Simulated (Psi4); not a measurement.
**PBE/def2-TZVPD (density fitting, sweep point 4) run of AlClF2 (SMILES [F][Al]([F])[Cl])**

What is the vertical singlet–triplet gap of AlClF2 at PBE/def2-TZVPD (density fitting, sweep point 4)? 

Program for the calculation: Psi4 1.11.

## (1) The molecule

The species is AlClF2 (4 atoms), meant as a singlet with charge 0. SMILES: `[F][Al]([F])[Cl]`. Geometry: relaxed at PBE0-D4/def2-TZVP.

Bond lengths: F1–Al2 1.631 Å, Al2–F3 1.631 Å, Al2–Cl4 2.061 Å. Angles: F1–Al2–F3 119.0°, F1–Al2–Cl4 120.5°, F3–Al2–Cl4 120.5°.

## (2) A single-point energy at PBE/def2-TZVPD (density fitting, sweep point 4)

Contents of alclf2.inp:

```
memory 1600 MB

molecule geom {
  0 1
  F      0.997200     0.721760     1.149640
  Al     0.069280    -0.050750     0.053570
  F      0.273490    -1.653820    -0.164660
  Cl    -1.339980     0.982810    -1.038560
  symmetry c1
}

set {
  basis                def2-TZVPD
  reference            rks
  puream               true
  scf_type             df
  dft_radial_points    99
  dft_spherical_points 590
}

e_tot, wfn = energy('pbe', return_wfn=True)
```

Run with:

```sh
$ psi4 -i alclf2.inp -o alclf2.out -n 1
```

alclf2.out:

```text
[...]
  Running in c1 symmetry.
[...]
  Nuclear repulsion =  198.347935170660406
[...]
  Multiplicity = 1
[...]
  Nalpha       = 24
  Nbeta        = 24
[...]
    Number of basis functions: 169
[...]
   @DF-RKS iter   1:  -901.93403096551356   -3.32536e-01   4.93666e-03 ADIIS/DIIS
[...]
   @DF-RKS iter   9:  -902.14184135801167   -3.10979e-09   8.06626e-08 DIIS
[...]
    Orbital Energies [Eh]
    ---------------------
    Doubly Occupied:
       1A   -100.675420     2A    -55.438299     3A    -24.250931
       4A    -24.250926     5A     -9.190963     6A     -7.010317
       7A     -7.006328     8A     -7.005413     9A     -3.997345
      10A     -2.604545    11A     -2.597321    12A     -2.596722
      13A     -1.077969    14A     -1.069772    15A     -0.766609
      16A     -0.448341    17A     -0.410151    18A     -0.394693
      19A     -0.387301    20A     -0.373030    21A     -0.365932
      22A     -0.365055    23A     -0.321768    24A     -0.313403
[...]
  @DF-RKS Final Energy:  -902.14184135801167
   => Energetics <=
    Nuclear Repulsion Energy =            198.3479351706604064
    One-Electron Energy =               -1647.2719391258924588
    Two-Electron Energy =                 614.2587169545187180
    DFT Exchange-Correlation Energy =     -67.4765543572982978
    Empirical Dispersion Energy =           0.0000000000000000
    VV10 Nonlocal Energy =                  0.0000000000000000
    Total Energy =                       -902.1418413580116749
[...]
 Multipole Moments:
 ------------------------------------------------------------------------------------
     Multipole            Electronic (a.u.)      Nuclear  (a.u.)        Total (a.u.)
 ------------------------------------------------------------------------------------
 L = 1.  Multiply by 2.5417464519 to convert [e a0] to [Debye]
 Dipole X            :          0.6827811           -0.8142203           -0.1314392
 Dipole Y            :         -0.5005983            0.5972125            0.0966142
 Dipole Z            :          0.5288331           -0.6311056           -0.1022725
 Magnitude           :                                                    0.1925363
[...]
```

It took 18 s on 1 thread of Intel Xeon Platinum 8259CL at 2.50GHz (Skylake/Cascade Lake), shared host; peak memory 1.1 GiB.

## (3) The triplet, same level

Contents of input.inp:

```
memory 1600 MB

molecule mol {
  0 3
  F      0.997200     0.721760     1.149640
  Al     0.069280    -0.050750     0.053570
  F      0.273490    -1.653820    -0.164660
  Cl    -1.339980     0.982810    -1.038560
  units angstrom
  symmetry c1
}

set reference uks
set puream true
set scf_type df
set dft_radial_points 99
set dft_spherical_points 590
set maxiter 100

E, wfn = energy('pbe/def2-TZVPD', return_wfn=True)
```

Run with:

```sh
$ psi4 -i input.inp -o input.out -n 1
```

input.out:

```text
[...]
  Running in c1 symmetry.
[...]
  Nuclear repulsion =  198.347935170660406
[...]
  Multiplicity = 3
[...]
  Nalpha       = 25
  Nbeta        = 23
[...]
    Number of basis functions: 169
[...]
   @DF-UKS iter   1:  -901.61692853002660   -1.54339e-02   5.20128e-03 DIIS/ADIIS
[...]
   @DF-UKS iter  12:  -901.90645069345669   -3.46403e-08   4.97669e-07 DIIS
[...]
   @S^2 Observed:                2.003041106E+00
[...]
    Orbital Energies [Eh]
    ---------------------
    Alpha Occupied:
       1A   -100.765391     2A    -55.412781     3A    -24.277341
       4A    -24.277336     5A     -9.279821     6A     -7.105788
       7A     -7.094516     8A     -7.091406     9A     -3.973649
      10A     -2.577119    11A     -2.576202    12A     -2.574555
      13A     -1.100386    14A     -1.092817    15A     -0.851378
      16A     -0.474707    17A     -0.434572    18A     -0.434411
      19A     -0.415375    20A     -0.408721    21A     -0.403771
      22A     -0.394010    23A     -0.387554    24A     -0.383354
      25A     -0.116979
    Alpha Virtual:
[...]
  @DF-UKS Final Energy:  -901.90645069345669
   => Energetics <=
    Nuclear Repulsion Energy =            198.3479351706604064
    One-Electron Energy =               -1645.6511174420168118
    Two-Electron Energy =                 612.7632515045418131
    DFT Exchange-Correlation Energy =     -67.3665199266419563
    Empirical Dispersion Energy =           0.0000000000000000
    VV10 Nonlocal Energy =                  0.0000000000000000
    Total Energy =                       -901.9064506934566907
[...]
 Multipole Moments:
 ------------------------------------------------------------------------------------
     Multipole            Electronic (a.u.)      Nuclear  (a.u.)        Total (a.u.)
 ------------------------------------------------------------------------------------
 L = 1.  Multiply by 2.5417464519 to convert [e a0] to [Debye]
 Dipole X            :          0.0986027           -0.8142203           -0.7156176
 Dipole Y            :         -0.0725234            0.5972125            0.5246891
 Dipole Z            :          0.0767610           -0.6311056           -0.5543446
 Magnitude           :                                                    1.0462816
[...]
```

Run time: 37 s. Hardware: 1 thread of Intel Xeon Platinum 8259CL at 2.50GHz (Skylake/Cascade Lake), shared host; peak memory 1.1 GiB.

## (4) Outcome

At PBE/def2-TZVPD (density fitting, sweep point 4):

| quantity | value |
| --- | --- |
| singlet: total energy | -902.14184 Eh |
| singlet: dipole moment | 0.49 D |
| singlet: HOMO energy | -8.53 eV |
| singlet: LUMO energy | -2.43 eV |
| singlet: HOMO–LUMO gap | 6.10 eV |
| triplet: total energy | -901.90645 Eh |
| triplet: dipole moment | 2.66 D |
| triplet: HOMO energy (highest over α and β) | -3.18 eV |
| triplet: ⟨S²⟩ | 2.003 |
| vertical energy of the triplet above the singlet | 6.405 eV |

**Reading.** At this shape the triplet lies 6.41 eV (618 kJ/mol) above the singlet.
